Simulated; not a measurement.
**SbC2: what a guessed cell relaxes into**

Where does this trial cell of SbC2 go when cell and atoms are let free?

Computed with an electronic-structure code (DFT PBE, scalar-relativistic, plane waves, PAW, unless a step's input says otherwise).

## 1. The structure to begin with

It takes space group P4_2/mmc (No. 131, tetragonal). The conventional cell has a = 4.053 Å, b = 4.053 Å, c = 4.419 Å, α = 90.00°, β = 90.00°, γ = 90.00°. Sb (site symmetry -4m2) is surrounded by 4 C at 2.04 Å and 2 Sb at 2.21 Å. Around C (site symmetry 2mm) lie 1 C at 1.83 Å and 2 Sb at 2.04 Å.

As a file:

```xyz
6
Lattice="4.0531 0.0000 0.0000 0.0000 4.0531 0.0000 0.0000 0.0000 4.4185" Properties=species:S:1:pos:R:3 pbc="T T T"
Sb    2.0266    2.0266    3.3139
Sb    2.0266    2.0266    1.1046
C     2.0266    0.0000    3.1252
C     0.0000    2.0266    3.5026
C     0.0000    2.0266    0.9159
C     2.0266    0.0000    1.2933
```

Recipe of the guess: 3-, 6-connected net, elements by coordination (P4_2/mmc, No. 131). The dimensions are guesses.

## 2. A first look at the guess

Input file input.yaml:

```yaml
crystal:
  lattice:
    - [4.05310453, 0.0, 0.0]
    - [0.0, 4.05310453, 0.0]
    - [0.0, 0.0, 4.41850014]
  atoms:
    - { symbol: Sb, position: [0.5, 0.5, 0.75] }
    - { symbol: Sb, position: [0.5, 0.5, 0.25] }
    - { symbol: C, position: [0.5, 0.0, 0.70729674] }
    - { symbol: C, position: [0.0, 0.5, 0.79270326] }
    - { symbol: C, position: [0.0, 0.5, 0.20729674] }
    - { symbol: C, position: [0.5, 0.0, 0.29270326] }
basis:
  ecutwfc: 420
kpoints:
  mp_grid: { grid: [4, 4, 4] }
hamiltonian:
  xc: pbe
scf:
  occupations: { method: gaussian, width: 0.1 }
  lower_state_search: "off"
output:
  forces: true
  stress: true
  eigenvalues: true
```

The run is started by

```bash
$ dft run input.yaml --threads 1 --pin off --max-ram 2560MiB --backend cpu --events-out ev --progress --plain --runs-dir out
```

What it wrote, shortened:

```text
Warning: RAYON_NUM_THREADS=1 ignored (pool sized by the plan → 1); use --threads N
[...]
Pseudopotentials: kind: paw
Pseudopotential: Sb, paw, valence charge 15, recommended cutoff 420 eV (normal), Sb.paw
Pseudopotential: C, paw, valence charge 4, recommended cutoff 420 eV (normal), C.paw
Functional definition: PBE
[...]
Crystal: 6 atoms, lattice volume = 72.586 Å³
Basis set: ecut = 420 eV, 1407 PW (Γ), exchange–correlation on 60×60×60 points (8 copies of the dense FFT grid, shifted against one another)
Bands: 29, of which v1, the nominal top of the filled ones, is band 23 counted from 1 (22 counted from 0)
Symmetry: 16 space group operations
Space group: P42/mmc (ITA 131), of the structure as read, at distance tolerance 4.2e-5 Å
[...]
Free energy (F): -13948.752391 eV
[...]
E sigma→0 (E₀):  -13948.746314 eV
Entropy (-TS):   -0.012155 eV (-2.026 meV/atom)
Fermi energy:    11.947108 eV
[...]
--- Forces (eV/Å), atoms counted from 1 ---
  atom   1  Sb     0.00000000     0.00000000    -0.00000000
  atom   2  Sb     0.00000000     0.00000000    -0.00000000
  atom   3  C      0.00000000     0.00000000    -5.96497798
  atom   4  C      0.00000000     0.00000000     5.96497798
  atom   5  C      0.00000000     0.00000000    -5.96497798
  atom   6  C      0.00000000     0.00000000     5.96497798
[...]
--- Stress (GPa, compression-positive) ---
       60.110693       0.000000       0.000000
        0.000000      60.110693       0.000000
        0.000000       0.000000     112.849826
  P = ⅓ Tr σ = 77.6904 GPa (776.904 kbar)
--- Band table (eV; the first three rows and the last of 18) ---
[... band rows left out ...]
[...]
```

It took 0.69 s on 1 thread of AMD EPYC 9R45 (Zen 5), shared host; peak memory 0.4 GiB.

The probe gives pressure 77.7 GPa, largest force 5.96 eV/Å, gap on this mesh none (metal). A guess like this is first relaxed loosely on the coarse mesh.

[end of part 1 of 3]
